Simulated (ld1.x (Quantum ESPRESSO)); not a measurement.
**Cd: generating and testing an ultrasoft potential**

Aim: build the potential from the settings below, then test how well it stands in for the atom: other configurations, scattering, ghost states and the plane-wave cutoff that it needs.

The numbers are computed with ld1.x (Quantum ESPRESSO) 7.5 (PBE, scalar-relativistic, spin-unpolarised reference atom).

## (1) The design

The settings as typed:

| Item | Value |
| --- | --- |
| element | cadmium (Cd, Z = 48) |
| type | ultrasoft |
| frozen core | [Kr] |
| valence charge | 12 |
| reference configuration | 4d10 5s2 5p0 |
| partial waves | 5s (bound): rcut 1.50, rcutus 2.00 bohr; 5s channel at 2.3 Ry: rcut 1.50, rcutus 2.00 bohr; 5p (bound, empty): rcut 3.35, rcutus 3.70 bohr; 5p channel at 1.4 Ry: rcut 3.35, rcutus 3.70 bohr; 4d (bound): rcut 1.20, rcutus 1.60 bohr; 4d channel at 2.4 Ry: rcut 1.20, rcutus 1.60 bohr |
| local potential | all-electron potential smoothed inside 1.45 bohr (lloc = -1) |
| core correction | Bessel-smoothed model core inside 1.60 bohr |
| augmentation charge | PSQ, radius 0.90 bohr |

## (2) Generating the potential

File Cd.in:

```
 &input
   title='Cd', zed=48., rel=1, dft='PBE', iswitch=3,
   config='[Kr] 4d10 5s2 5p0',
   nld=3, rlderiv=4.00, eminld=-3.0, emaxld=5.0, deld=0.02
 /
 &inputp
   pseudotype=3, tm=.true., lloc=-1, rcloc=1.45,
   nlcc=.true., new_core_ps=.true., rcore=1.60,
   which_augfun='PSQ', rmatch_augfun=0.90,
   file_pseudopw='Cd.UPF', file_wfcaegen='ae.wfc', file_wfcncgen='nc.wfc', file_beta='beta', file_chi='chi', file_wfcusgen='us.wfc'
 /
6
5S  1  0   2.00   0.00  1.50  2.00  0.0
5S  1  0   0.00   2.30  1.50  2.00  0.0
5P  2  1   0.00   0.00  3.35  3.70  0.0
5P  2  1   0.00   1.40  3.35  3.70  0.0
4D  3  2  10.00   0.00  1.20  1.60  0.0
4D  3  2   0.00   2.40  1.20  1.60  0.0
 &test
   configts(1)='4d10 5s2 5p0'
 /
```

Command:

```console
ld1.x < Cd.in > Cd.out
```

The output, Cd.out (without the banner and most projector matrices):

```text
     Program LD1 v.7.5
     --------------------------- All-electron run ----------------------------

     Cd
     scalar relativistic calculation

     atomic number is 48.00
     dft =PBE   lsd =0 sic =0 latt =0  beta=0.20 tr2=1.0E-14
     Exchange-correlation= PBE
                           (   1   4   3   4   0   0   0)
     mesh =1239 r(mesh) =  99.86297 a.u. xmin = -7.00 dx = 0.01250
     1 Ry =  13.60569312 eV, c = 137.03599908

     n l     nl                  e(Ry)          e(Ha)          e(eV)
     1 0     1S 1( 2.00)     -1949.6083      -974.8042    -26525.7728
     2 0     2S 1( 2.00)      -289.4416      -144.7208     -3938.0529
     2 1     2P 1( 6.00)      -259.7080      -129.8540     -3533.5072
     3 0     3S 1( 2.00)       -53.9458       -26.9729      -733.9697
     3 1     3P 1( 6.00)       -44.1926       -22.0963      -601.2706
     4 0     4S 1( 2.00)        -7.7848        -3.8924      -105.9175
     4 1     4P 1( 6.00)        -4.9220        -2.4610       -66.9671
     3 2     3D 1(10.00)       -28.9318       -14.4659      -393.6377
     4 2     4D 1(10.00)        -0.8624        -0.4312       -11.7329
     5 0     5S 1( 2.00)        -0.4159        -0.2080        -5.6592
     5 1     5P 1( 0.00)        -0.0870        -0.0435        -1.1835

     final scf error:  7.0E-15 reached in  26 iterations

     Etot =  -11189.313619 Ry,   -5594.656809 Ha, -152238.367353 eV

     Ekin =   11643.488319 Ry,    5821.744159 Ha,  158417.728944 eV
     Encl =  -27054.241347 Ry,  -13527.120673 Ha, -368091.705440 eV
     Eh   =    4530.042769 Ry,    2265.021385 Ha,   61634.371750 eV
     Exc  =    -308.603360 Ry,    -154.301680 Ha,   -4198.762607 eV

     normalization and overlap integrals

     s(1S/1S) =  1.000000  <r> =   0.0304  <r2> =    0.0012  r(max) =   0.0196
     s(2S/2S) =  1.000000  <r> =   0.1317  <r2> =    0.0204  r(max) =   0.1112
     s(2P/2P) =  1.000000  <r> =   0.1149  <r2> =    0.0161  r(max) =   0.0888
     s(3S/3S) =  1.000000  <r> =   0.3583  <r2> =    0.1468  r(max) =   0.3259
     s(3P/3P) =  1.000000  <r> =   0.3571  <r2> =    0.1480  r(max) =   0.3178
     s(4S/4S) =  1.000000  <r> =   0.8791  <r2> =    0.8757  r(max) =   0.7916
     s(4P/4P) =  1.000000  <r> =   0.9602  <r2> =    1.0567  r(max) =   0.8427
     s(3D/3D) =  1.000000  <r> =   0.3347  <r2> =    0.1333  r(max) =   0.2668
     s(4D/4D) =  1.000000  <r> =   1.2895  <r2> =    2.0329  r(max) =   0.9790
     s(5S/5S) =  1.000000  <r> =   2.8995  <r2> =    9.7602  r(max) =   2.3486
     s(5P/5P) =  1.000000  <r> =   4.5624  <r2> =   25.1869  r(max) =   3.3328

     ------------------------ End of All-electron run ------------------------

     --------------------- Generating US pseudopotential ---------------------

      Generating local potential from pseudized AE potential:
      Matching radius rcloc =   1.4500

      Local pseudo, rcloc= 1.461 Estimated cut-off energy=    11.91 Ry

      Computing core charge for nlcc:

       r > 1.61 : true rho core
      Core charge pseudized with two Bessel functions
      Integrated core pseudo-charge :   7.39
      Wfc-us  5S rcutus= 2.021  Estimated cut-off energy=    10.30 Ry
      Wfc-us  5S rcutus= 2.021  Estimated cut-off energy=    14.38 Ry
      Wfc-us  5P rcutus= 3.683  Estimated cut-off energy=     5.58 Ry
      Wfc-us  5P rcutus= 3.683  Estimated cut-off energy=    11.38 Ry
      Wfc-us  4D rcutus= 1.614  Estimated cut-off energy=    44.82 Ry
      Wfc-us  4D rcutus= 1.614  Estimated cut-off energy=    77.19 Ry

     Q pseudized with Bessel functions
     Expected ecutrho=     614.6673 due to l1=  2   l2=  2

     ------------------- End of pseudopotential generation -------------------

     [... the all-electron block is printed once more ...]


     Computing logarithmic derivative in   3.99510
     Computing logarithmic derivative in   3.99510
     Computing the partial wave expansion
     R is outside the sphere for l=    0 j= 0.00
     R is outside the sphere for l=    0 j= 0.00
     R is outside the sphere for l=    1 j= 0.00
     R is outside the sphere for l=    1 j= 0.00
     R is outside the sphere for l=    2 j= 0.00
     R is outside the sphere for l=    2 j= 0.00

     ---------------------- Testing the pseudopotential ----------------------

     Cd
     scalar relativistic calculation

     atomic number is 48.00   valence charge is 12.00
     dft =PBE   lsd =0 sic =0 latt =0  beta=0.20 tr2=1.0E-14
     mesh =1239 r(mesh) =  99.86297 xmin = -7.00 dx = 0.01250

     n l     nl             e AE (Ry)        e PS (Ry)    De AE-PS (Ry)
     3 2     4D   1(10.00)       -0.86235       -0.86236        0.00000
     1 0     5S   1( 2.00)       -0.41595       -0.41595        0.00000
     2 1     5P   1( 0.00)       -0.08698       -0.08699        0.00000

     eps = 2.6E-16  iter =  4

     Etot =  -11189.313619 Ry,   -5594.656809 Ha, -152238.367353 eV
     Etotps =  -105.475840 Ry,     -52.737920 Ha,   -1435.071905 eV

     Ekin =      50.426946 Ry,      25.213473 Ha,     686.093554 eV
     Encl =    -232.993362 Ry,    -116.496681 Ha,   -3170.036177 eV
     Ehrt =      87.348400 Ry,      43.674200 Ha,    1188.435520 eV
     Ecxc =     -28.810489 Ry,     -14.405244 Ha,    -391.986670 eV
     (Ecc =     -10.945030 Ry,      -5.472515 Ha,    -148.914722 eV)
     Epseu=      18.552665 Ry,       9.276333 Ha,     252.421867 eV

     ---------------------- End of pseudopotential test ----------------------
```

It took 1.1 s on 1 thread of Neoverse-V1, shared host. (Generation and the later configuration tests together.)

All-electron and pseudo partial waves u(r) = r·R(r), from the program's wave files:

```csv
r (bohr),5p AE,5p PS,5s AE,5s PS
0.185,0.0676,0.0056,0.0884,0.0126
0.370,0.0470,0.0221,0.0776,0.0324
0.555,-0.1159,0.0486,-0.2212,0.0654
0.740,-0.1749,0.0834,-0.2830,0.1150
0.925,-0.1343,0.1249,-0.1503,0.1814
1.110,-0.0464,0.1706,0.0492,0.2618
1.295,0.0528,0.2183,0.2404,0.3501
1.480,0.1458,0.2658,0.3947,0.4386
1.665,0.2265,0.3111,0.5072,0.5188
1.850,0.2935,0.3523,0.5821,0.5833
2.035,0.3476,0.3884,0.6261,0.6261
2.220,0.3902,0.4185,0.6462,0.6462
2.405,0.4230,0.4425,0.6482,0.6482
2.590,0.4474,0.4604,0.6369,0.6369
2.775,0.4646,0.4728,0.6160,0.6160
2.960,0.4758,0.4805,0.5886,0.5886
3.145,0.4820,0.4842,0.5569,0.5569
3.330,0.4840,0.4847,0.5228,0.5228
3.515,0.4826,0.4827,0.4876,0.4876
3.700,0.4783,0.4783,0.4523,0.4523
3.885,0.4717,0.4717,0.4177,0.4177
4.070,0.4633,0.4633,0.3842,0.3842
4.255,0.4535,0.4535,0.3523,0.3523
4.440,0.4426,0.4426,0.3222,0.3222
4.625,0.4308,0.4308,0.2939,0.2939
4.810,0.4183,0.4183,0.2676,0.2676
```

## (3) Testing the new file in other configurations

File Cd.test.in:

```
 &input
   title='Cd', zed=48., rel=1, dft='PBE', iswitch=2,
   config='[Kr] 4d10 5s2 5p0'
 /
 &test
   file_pseudo='Cd.UPF', nconf=8,
   configts(1)='4d10 5s2 5p0',
   configts(2)='4d10 5s1 5p0',
   configts(3)='4d10 5s0 5p0',
   configts(4)='4d9 5s0 5p0',
   configts(5)='4d10 5s1.5 5p0',
   configts(6)='4d10 5s0 5p2',
   configts(7)='4d9 5s2 5p1',
   configts(8)='4d10 5s1 5p1'
 /
```

Command:

```console
ld1.x < Cd.test.in > Cd.test.out
```

Cd.test.out, the pseudopotential blocks, cut to the lines that bear on the results:

```text
     ---------------------- Testing the pseudopotential ----------------------

     Cd
     scalar relativistic calculation

     atomic number is 48.00   valence charge is 12.00
     dft =PBE   lsd =0 sic =0 latt =0  beta=0.20 tr2=1.0E-14
     mesh =1239 r(mesh) =  99.86297 xmin = -7.00 dx = 0.01250

     n l     nl             e AE (Ry)        e PS (Ry)    De AE-PS (Ry)
     3 2     4D   1(10.00)       -0.86235       -0.86236        0.00000
     1 0     5S   1( 2.00)       -0.41595       -0.41595        0.00000
     2 1     5P   1( 0.00)       -0.08698       -0.08699        0.00000

     eps = 2.6E-16  iter =  4

     Etot =  -11189.313619 Ry,   -5594.656809 Ha, -152238.367353 eV
     Etotps =  -105.475840 Ry,     -52.737920 Ha,   -1435.071905 eV

     Ekin =      50.426946 Ry,      25.213473 Ha,     686.093554 eV
     Encl =    -232.993362 Ry,    -116.496681 Ha,   -3170.036177 eV
     Ehrt =      87.348400 Ry,      43.674200 Ha,    1188.435520 eV
     Ecxc =     -28.810489 Ry,     -14.405244 Ha,    -391.986670 eV
     (Ecc =     -10.945030 Ry,      -5.472515 Ha,    -148.914722 eV)
     Epseu=      18.552665 Ry,       9.276333 Ha,     252.421867 eV

     ---------------------- End of pseudopotential test ----------------------

     ---------------------- Testing the pseudopotential ----------------------

     Cd
     [...]
     n l     nl             e AE (Ry)        e PS (Ry)    De AE-PS (Ry)
     3 2     4D   1(10.00)       -1.50745       -1.50444       -0.00301
     1 0     5S   1( 1.00)       -0.95974       -0.96824        0.00850  !
     2 1     5P   1( 0.00)       -0.54202       -0.54076       -0.00126

     eps = 4.0E-15  iter = 15

     Etot =  -11188.632128 Ry,   -5594.316064 Ha, -152229.095197 eV
     Etotps =  -104.790367 Ry,     -52.395183 Ha,   -1425.745572 eV
     dEtot_ae =       0.681491 Ry
     dEtot_ps =       0.685473 Ry,   Delta E=      -0.003982 Ry

     [...]
     ---------------------- End of pseudopotential test ----------------------
```

6 tests gave no usable energy difference (4d10 5s0 5p0; 4d9 5s0 5p0; 4d10 5s1.5 5p0; 4d10 5s0 5p2; others); the test run stopped with "negative rho".

Energies count from the reference configuration 4d10 5s2 5p0; the error is all-electron less pseudo.

```csv
valence configuration,charge,ΔE all-electron (eV),error AE − PS (meV)
4d10 5s1 5p0,+1,9.272,-54
```

## (4) Logarithmic derivatives

Taken from the files of the generation run. The phase is arctan(r·u′/u) with u = r·R, unwrapped, with energies in Ry. A pole is an energy at which the radial function vanishes at the test radius. The pseudo phase is shifted by a multiple of π to meet the all-electron one at the reference energy. Levels narrower than the energy grid can be missing from the poles. Left out: p, where the overlap operator is not positive , so their phases aren't trusted. The last column is the largest difference on the grid between −1 and +1 Ry.

| channel | radius (bohr) | reference (Ry) | poles AE | poles PS | window around the reference with phases within 0.05 rad (Ry) | largest difference near zero (rad) |
| --- | --- | --- | --- | --- | --- | --- |
| s | 4.00 | -0.42 | -0.15, 2.87 | -0.15, 2.87 | below 4.8 | 0.000 |
| d | 4.00 | -0.86 | -0.85, 1.64 | -0.85, 1.64 | the whole range | 0.001 |

Phases (rad) along the scan:

```
E (Ry)    d AE    d PS    s AE    s PS
 -3.00   1.429   1.429   1.417   1.417
 -2.52   1.416   1.416   1.400   1.400
 -2.04   1.400   1.400   1.376   1.376
 -1.56   1.376   1.376   1.336   1.336
 -1.08   1.329   1.329   1.246   1.246
 -0.60  -1.829  -1.829   0.544   0.544
 -0.12  -1.959  -1.959  -1.589  -1.589
  0.36  -2.457  -2.458  -1.799  -1.799
  0.84  -4.237  -4.237  -2.140  -2.140
  1.32  -4.619  -4.619  -3.865  -3.866
  1.80  -4.747  -4.747  -4.488  -4.488
  2.28  -4.852  -4.852  -4.630  -4.630
  2.76  -5.060  -5.060  -4.700  -4.700
  3.24  -6.580  -6.587  -4.752  -4.753
  3.72  -7.594  -7.596  -4.807  -4.807
  4.20  -7.747  -7.748  -4.890  -4.893
  4.68  -7.812  -7.814  -5.122  -5.145
```

## (5) Plane-wave convergence, by spherical Bessel functions

A separate test, outside the generator: the pseudo-atom's Hamiltonian at the reference potential is diagonalised in spherical Bessel functions j_l(qr) that vanish at 20 bohr, with q² up to the cutoff.

No cutoffs are read. The overlap operator is not positive in p (lowest eigenvalue -0.225), so the test is not defined there. Ghost test: ghost state, bound below the all-electron valence or empty levels of the same l: s at -96.4 eV (p not tested).

## (6) Outcome

| quantity | value |
| --- | --- |
| cutoffs | not determined |
| bound ghosts | s at -96.38 eV |
| largest test error (AE − PS) | -54 meV, for 4d10 5s1 5p0 (6 tests unsolved) |
| largest phase difference near zero energy, channels read | 0.001 rad |
| lowest eigenvalue of the overlap (Bessel basis) | -0.225 (p) |
| density cutoff estimated by the generator | 615 Ry |

What this shows: A bound ghost (s) makes it unfit for use: electrons can fall into a state that the atom doesn't have. The overlap operator is not positive definite in p, so a plane-wave run would break down once the basis is large enough. By total energies transferability is fair where solved: the largest error is 54 meV on 9.3 eV, for 4d10 5s1 5p0. The test run broke off, so later configurations gave nothing; the verdict rests on few tests. No cutoffs are read. Near zero energy the phases of the channels with partial waves that could be evaluated agree within 0.001 rad. These are tests on the free atom; a crystal test is still owed.
